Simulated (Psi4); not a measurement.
# LiBr (SMILES [Li][Br]): TPSSh/aug-cc-pVTZ

What is the energy change on altering one bond length of LiBr at TPSSh/aug-cc-pVTZ? 

Program for the calculation: Psi4 1.11.

## Step 1: The molecule

LiBr: 2 atoms, total charge 0, spin state singlet. SMILES: `[Li][Br]`. The coordinates come from a PBE0-D4/def2-TZVP relaxation.

Bond lengths: Li1–Br2 2.172 Å.

## Step 2: A single-point energy at TPSSh/aug-cc-pVTZ

calc.inp

```
memory 1600 mb

molecule {
  0 1
  Li    -0.910300     0.277700    -0.476100
  Br     0.939700    -0.337900     0.480100
  units angstrom
  symmetry c1
  no_reorient
  no_com
}

set {
  puream true
  e_convergence 1e-09
  d_convergence 1e-08
  scf_type pk
  dft_radial_points 99
  dft_spherical_points 590
}

result, w = energy('tpssh/aug-cc-pVTZ', return_wfn=True)
oeprop(w, 'DIPOLE', 'QUADRUPOLE', 'LOWDIN_CHARGES', title='TPSSH')
print_variables()
```

Run with:

```console
psi4 -n 1 calc.inp calc.out
```

calc.out:

```text
[...]
  Running in c1 symmetry.
[...]
  Nuclear repulsion =   25.586658977601275
[...]
  Multiplicity = 1
[...]
  Nalpha       = 19
  Nbeta        = 19
[...]
    Number of basis functions: 105
[...]
   @RKS iter   1: -2581.31477421620457   -1.29995e+00   1.27019e-02 DIIS/ADIIS
[...]
   @RKS iter   9: -2581.71906546698619   -1.22327e-10   3.39974e-09 DIIS
[...]
    Orbital Energies [Eh]
    ---------------------
    Doubly Occupied:
       1A   -482.480914     2A    -62.194313     3A    -55.978699
       4A    -55.978454     5A    -55.978454     6A     -8.536775
       7A     -6.350739     8A     -6.349712     9A     -6.349712
      10A     -2.476457    11A     -2.476006    12A     -2.476006
      13A     -2.475171    14A     -2.475170    15A     -2.004019
      16A     -0.660543    17A     -0.251671    18A     -0.226987
      19A     -0.226987
[...]
  @RKS Final Energy: -2581.71906546698619
   => Energetics <=
    Nuclear Repulsion Energy =             25.5866589776012745
    One-Electron Energy =               -3645.8144045929429922
    Two-Electron Energy =                1122.5335189389036259
    DFT Exchange-Correlation Energy =     -84.0248387905483582
    Empirical Dispersion Energy =           0.0000000000000000
    VV10 Nonlocal Energy =                  0.0000000000000000
    Total Energy =                      -2581.7190654669866490
[...]
 Multipole Moments:
 ------------------------------------------------------------------------------------
     Multipole            Electronic (a.u.)      Nuclear  (a.u.)        Total (a.u.)
 ------------------------------------------------------------------------------------
 L = 1.  Multiply by 2.5417464519 to convert [e a0] to [Debye]
 Dipole X            :        -59.3703410           56.9914943           -2.3788467
 Dipole Y            :         21.5660925          -20.7745152            0.7915773
 Dipole Z            :        -30.2844594           29.0549171           -1.2295423
 Magnitude           :                                                    2.7923611
 L = 2.  Multiply by 1.3450342976 to convert [e a0^2] to [Debye ang]
 Quadrupole XX       :       -133.5545779          119.2457161          -14.3088618
 Quadrupole XY       :         41.6391230          -42.3947281           -0.7556051
[...]
```


## Step 3: The distorted shape: energy and gradient at TPSSh/aug-cc-pVTZ

brli.json

```json
{
 "schema_name": "qcschema_input",
 "schema_version": 1,
 "molecule": {
  "schema_name": "qcschema_molecule",
  "schema_version": 2,
  "symbols": ["Li", "Br"],
  "geometry": [-3.46825026, 1.10644598, -1.80319557, 1.77577564, -0.63853846, 0.90725751],
  "molecular_charge": 0,
  "molecular_multiplicity": 1,
  "fix_symmetry": "c1"
 },
 "driver": "gradient",
 "model": {
  "method": "tpssh",
  "basis": "aug-cc-pVTZ"
 },
 "keywords": {
  "puream": true,
  "e_convergence": 1e-09,
  "d_convergence": 1e-08,
  "scf_type": "pk",
  "dft_radial_points": 99,
  "dft_spherical_points": 590,
  "scf_properties": ["MAYER_INDICES", "LOWDIN_CHARGES", "DIPOLE"]
 }
}
```

Run with:

```console
psi4 --qcschema brli.json -n 1 --memory 1600MB
```

stdout:

```text
[...]
  Running in c1 symmetry.
[...]
  Nuclear repulsion =   17.057655932868133
[...]
  Multiplicity = 1
[...]
  Nalpha       = 19
  Nbeta        = 19
[...]
    Number of basis functions: 105
[...]
   @RKS iter   1: -2581.24198925709197   -1.27989e+00   1.26057e-02 ADIIS/DIIS
[...]
   @RKS iter  11: -2581.66609048256214    1.36424e-12   8.22827e-10 DIIS
[...]
    Orbital Energies [Eh]
    ---------------------
    Doubly Occupied:
       1A   -482.449069     2A    -62.161791     3A    -55.946923
       4A    -55.945680     5A    -55.945680     6A     -8.503629
       7A     -6.319395     8A     -6.315579     9A     -6.315579
      10A     -2.444351    11A     -2.443388    12A     -2.443388
      13A     -2.440479    14A     -2.440476    15A     -2.096584
      16A     -0.616522    17A     -0.203060    18A     -0.185188
      19A     -0.185188
[...]
  @RKS Final Energy: -2581.66609048256214
   => Energetics <=
    Nuclear Repulsion Energy =             17.0576559328681334
    One-Electron Energy =               -3629.7825113797180165
    Two-Electron Energy =                1115.0216538296353974
    DFT Exchange-Correlation Energy =     -83.9628888653483756
    Empirical Dispersion Energy =           0.0000000000000000
    VV10 Nonlocal Energy =                  0.0000000000000000
    Total Energy =                      -2581.6660904825625948
[...]
 Multipole Moments:
 ------------------------------------------------------------------------------------
     Multipole            Electronic (a.u.)      Nuclear  (a.u.)        Total (a.u.)
 ------------------------------------------------------------------------------------
 L = 1.  Multiply by 2.5417464519 to convert [e a0] to [Debye]
 Dipole X            :         -0.0000000            0.0000000           -0.0000000
 Dipole Y            :          0.0000000            0.0000000            0.0000000
 Dipole Z            :         -5.2784034            0.6307218           -4.6476816
 Magnitude           :                                                    4.6476816
[...]
  -Total Gradient:
     Atom            X                  Y                   Z
    ------   -----------------  -----------------  -----------------
       1       -0.000000000000     0.000000000000    -0.029063471202
       2       -0.000000000000    -0.000000000000     0.029075531049
[...]
```

The result, in JSON:

```text
{
 "driver": "gradient",
 "model": {
  "method": "tpssh",
  "basis": "aug-cc-pVTZ"
 },
 "success": true,
 "return_result": [-6.279847734555413e-14, 7.390653219407092e-14, -0.029063471201686848, -3.8799305007957866e-13, -2.9251140633333874e-13, 0.029075531049336523],
 "properties": {
  "calcinfo_nbasis": 105,
  "calcinfo_nmo": 105,
  "calcinfo_nalpha": 19,
  "calcinfo_nbeta": 19,
  "calcinfo_natom": 2,
  "nuclear_repulsion_energy": 17.057655932868133,
  "return_energy": -2581.666090482562,
  "return_gradient": [-6.279847734555413e-14, 7.390653219407092e-14, -0.029063471201686848, -3.8799305007957866e-13, -2.9251140633333874e-13, 0.029075531049336523],
  "scf_one_electron_energy": -3629.782511379718,
  "scf_two_electron_energy": 1115.0216538296354,
  "scf_xc_energy": -83.96288886534838,
  "scf_dipole_moment": [-4.714198516134541e-11, 4.935057049026603e-11, -4.647681587437225],
  "scf_total_energy": -2581.666090482562,
  "scf_total_gradient": [-6.279847734555413e-14, 7.390653219407092e-14, -0.029063471201686848, -3.8799305007957866e-13, -2.9251140633333874e-13, 0.029075531049336523],
  "scf_iterations": 11
 }
}
```


## Step 4: Summary of results

Level: TPSSh/aug-cc-pVTZ.

```
                                                           quantity           value
                                          first shape: total energy  -2581.71907 Eh
                                         first shape: dipole moment          7.10 D
                                           first shape: HOMO energy        -6.18 eV
                                           first shape: LUMO energy        -1.62 eV
                                         first shape: HOMO–LUMO gap         4.56 eV
                                      distorted shape: total energy  -2581.66609 Eh
                                     distorted shape: dipole moment         11.81 D
                                       distorted shape: HOMO energy        -5.04 eV
                                       distorted shape: LUMO energy        -2.70 eV
                                     distorted shape: HOMO–LUMO gap         2.34 eV
                          distorted shape: largest force on an atom      1.495 eV/Å
energy change with the Li1–Br2 bond stretched from 2.172 to 3.257 Å        1.442 eV
```

**Reading.** With the Li1–Br2 bond stretched from 2.172 to 3.257 Å the energy rises by 1.44 eV (139 kJ/mol). The first shape isn't relaxed at this level, so the change isn't measured from a minimum.

Timing: of two timed runs behind this (inputs of 2 atoms), the shorter needed 22 s of wall time and the longer 74 s, on one thread of Intel Xeon 6975P-C (Granite Rapids). The hosts were shared with other jobs.
